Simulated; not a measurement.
# H₇NOSi (built from SMILES N[SiH3].O): search for a transition state

Wanted: the transition state of a four-centre ligand exchange (form Si1–O7, H2–H6 and break Si1–H2, H6–O7). The guess is relaxed with those distances held, a saddle search follows, and vibrations and two downhill relaxations check it.

Method: PBE0-D4, def2-SVP first, then def2-TZVP; program: unnamed code, Gaussian basis.

128 further runs of the same task are left out: 128 set aside as unsound or not needed.

## (1) Starting geometry

The guess: 10 atoms, charge 0, spin multiplicity 1.

Atoms are counted from 1 here; the program's logs count them from 0.

Bond lengths: Si1–H3 1.461 Å, Si1–H4 1.471 Å, Si1–N5 1.719 Å, N5–H8 1.006 Å, N5–H9 1.005 Å, O7–H10 0.964 Å. Angles: H3–Si1–H4 104.9°, H3–Si1–N5 124.7°, H4–Si1–N5 101.1°, Si1–N5–H8 118.0°, Si1–N5–H9 120.5°, H8–N5–H9 110.3°.

Coordinates:

```csv
atom,x (Å),y (Å),z (Å)
Si1,-0.63670,-0.07250,-0.11070
H2,0.80400,-1.16450,-0.61700
H3,-1.54610,-1.05520,-0.69490
H4,-1.40210,1.18300,-0.08810
N5,-0.04380,-0.12630,1.50160
H6,1.25490,-0.44890,-1.11130
O7,0.78100,0.71190,-1.38640
H8,-0.61230,0.27480,2.22790
H9,0.43190,-0.94290,1.84320
H10,0.96930,1.64050,-1.56430
```

Distances that are to change: Si1–O7 2.06 Å, H2–H6 0.98 Å, Si1–H2 1.88 Å, H6–O7 1.28 Å.

## (2) Relaxing the guess with the reacting distances held

hold/in.yaml

```yaml
crystal:
  periodic: [false, false, false]
  atoms:
    - {symbol: Si, position_ang: [-0.636700, -0.072500, -0.110700]}
    - {symbol: H, position_ang: [0.804000, -1.164500, -0.617000]}
    - {symbol: H, position_ang: [-1.546100, -1.055200, -0.694900]}
    - {symbol: H, position_ang: [-1.402100, 1.183000, -0.088100]}
    - {symbol: N, position_ang: [-0.043800, -0.126300, 1.501600]}
    - {symbol: H, position_ang: [1.254900, -0.448900, -1.111300]}
    - {symbol: O, position_ang: [0.781000, 0.711900, -1.386400]}
    - {symbol: H, position_ang: [-0.612300, 0.274800, 2.227900]}
    - {symbol: H, position_ang: [0.431900, -0.942900, 1.843200]}
    - {symbol: H, position_ang: [0.969300, 1.640500, -1.564300]}
basis:
  gaussian: {orbitals: def2-SVP}
hamiltonian: {xc: pbe0, dispersion: d4}
relax: {f_tol: 0.08, max_steps: 120, escape_saddle: false, constraints: [{distance: [0, 6]}, {distance: [1, 5]}, {distance: [0, 1]}, {distance: [5, 6]}]}
```

Run with:

```
$ dft run in.yaml --threads 2 --pin off --events-out ev --progress --plain --max-ram 4352MiB
```

After this run come: Force constants to start from; Saddle search in the small basis; Saddle search in triple zeta; Vibrations at the point found; Relaxing after a step of 0.30 Å one way along the mode; Relaxing after a step of 0.30 Å the other way along the mode.

**Question.** What will these runs give? Wanted: imaginary mode; barrier from the start side; barrier from the end side; energy of the step; pairs that change; zero-point energy at the saddle.

The runs gave:

```
                       quantity                                                     value
                 imaginary mode                                                1087i cm⁻¹
    barrier from the start side                                                  1.259 eV
      barrier from the end side                                                  2.119 eV
             energy of the step                                                 -0.860 eV
              pairs that change  Si1–O7 formed, H2–H6 formed, Si1–H2 broken, H6–O7 broken
zero-point energy at the saddle                                                  1.976 eV
```

What this shows: One imaginary mode, 1087i cm⁻¹, makes this a first-order saddle. Going downhill both ways gives the intended start and end. At PBE0-D4/def2-TZVP the electronic barrier is 1.259 eV, about 49 kT at 298 K, and the step runs 0.860 eV downhill. With so stiff a mode tunnelling counts: Wigner's rough correction is a factor of 2.1 at 298 K. A step off the saddle overshot and began above it in energy, so the link to its end is likely but not proven.

Timing: 136 of the runs behind this (inputs of 2 to 10 atoms) took 0.1 to 92 s of wall time each (median 2.6 s), on 2 threads of Arm Neoverse V2. Of these: PBE0-D4/def2-TZVPP (7 runs, 2 to 10 atoms), 0.1 to 2.8 s each; PBE0-D4/def2-TZVP relaxation (4 runs, 2 to 8 atoms), 0.15 to 11 s each; PBE0-D4/def2-SVP (2 runs, 10 atoms), 14 to 52 s each; PBE0-D4/def2-TZVP vibrational analysis (7 runs, 2 to 10 atoms), 0.25 to 92 s each; PBE0-D4/def2-TZVP (2 runs, 10 atoms), 76 to 79 s each. This isn't a like-for-like benchmark. The hosts were shared, and the program was a development build.
